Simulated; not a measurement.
# CH4Cu3: the cost of one run

Method: the levels named in each step.

## (1) Starting point

Bond lengths: C1–Cu3 2.342 Å, Cu2–Cu3 2.405 Å, Cu2–Cu4 2.311 Å, Cu3–Cu4 2.405 Å, C1–H5 1.089 Å, C1–H6 1.092 Å, C1–H7 1.092 Å, C1–H8 1.091 Å. Angles (14 of 15 angles, heavy atoms first): C1–Cu3–Cu2 150.7°, C1–Cu3–Cu4 151.9°, Cu2–Cu3–Cu4 57.4°, Cu3–Cu2–Cu4 61.3°, Cu2–Cu4–Cu3 61.3°, Cu3–C1–H5 178.3°, Cu3–C1–H6 73.6°, Cu3–C1–H7 73.8°, Cu3–C1–H8 75.8°, H5–C1–H6 105.5°, H5–C1–H7 105.5°, H5–C1–H8 105.8°, H6–C1–H7 113.1°, H6–C1–H8 112.9°.

Coordinates:

```xyz
8

C    -0.2369    3.4484    0.0229
Cu    0.8224   -0.9392    0.8729
Cu   -0.0762    1.1117   -0.0042
Cu   -0.6862   -1.0463   -0.8743
H    -0.2977    4.5352    0.0073
H    -0.7790    3.1124   -0.8637
H     0.8294    3.2159   -0.0122
H    -0.7119    3.1373    0.9548
```

## (2) A rough first relaxation, PBE-D4/def2-SVP

This run stands in another session on the same molecule. It ended at:

```xyz
8

C    -0.3000    3.3914    0.1282
Cu    1.1022   -0.7867    0.4691
Cu   -0.0323    1.1976   -0.0680
Cu   -0.7053   -0.8787   -0.9333
H     0.1302    4.1667   -0.5318
H    -0.9976    2.7770   -0.5126
H     0.5729    2.8675    0.6164
H    -0.9063    3.8407    0.9353
```

## (3) Relaxation, PBE0-D4/def2-TZVPP

input.yaml reads:

```yaml
crystal:
  periodic: [false, false, false]
  atoms:
    - { symbol: C, position_ang: [-0.29996092, 3.39137478, 0.12815658] }
    - { symbol: Cu, position_ang: [1.10221228, -0.78669549, 0.4691306] }
    - { symbol: Cu, position_ang: [-0.03225933, 1.19758799, -0.06797277] }
    - { symbol: Cu, position_ang: [-0.70528256, -0.87871502, -0.93326433] }
    - { symbol: H, position_ang: [0.13024131, 4.16669344, -0.53175996] }
    - { symbol: H, position_ang: [-0.99758943, 2.77704875, -0.51255879] }
    - { symbol: H, position_ang: [0.57285446, 2.86746407, 0.61644572] }
    - { symbol: H, position_ang: [-0.9062658, 3.84066148, 0.93528294] }
total_charge: 1
basis:
  gaussian: { orbitals: def2-TZVPP }
hamiltonian:
  xc: pbe0
  dispersion: d4
relax:
  f_tol: 0.002
  max_steps: 150
```

The run is started by

```bash
$ dft run input.yaml --threads 4 --pin off --max-ram 10240MiB --backend cpu --events-out ev --progress --plain --runs-dir out
```

What time and memory should one allow on 4 threads of Intel Xeon 6975P-C (Granite Rapids), shared host?

About 59 s, with a peak of 1.3 GiB.
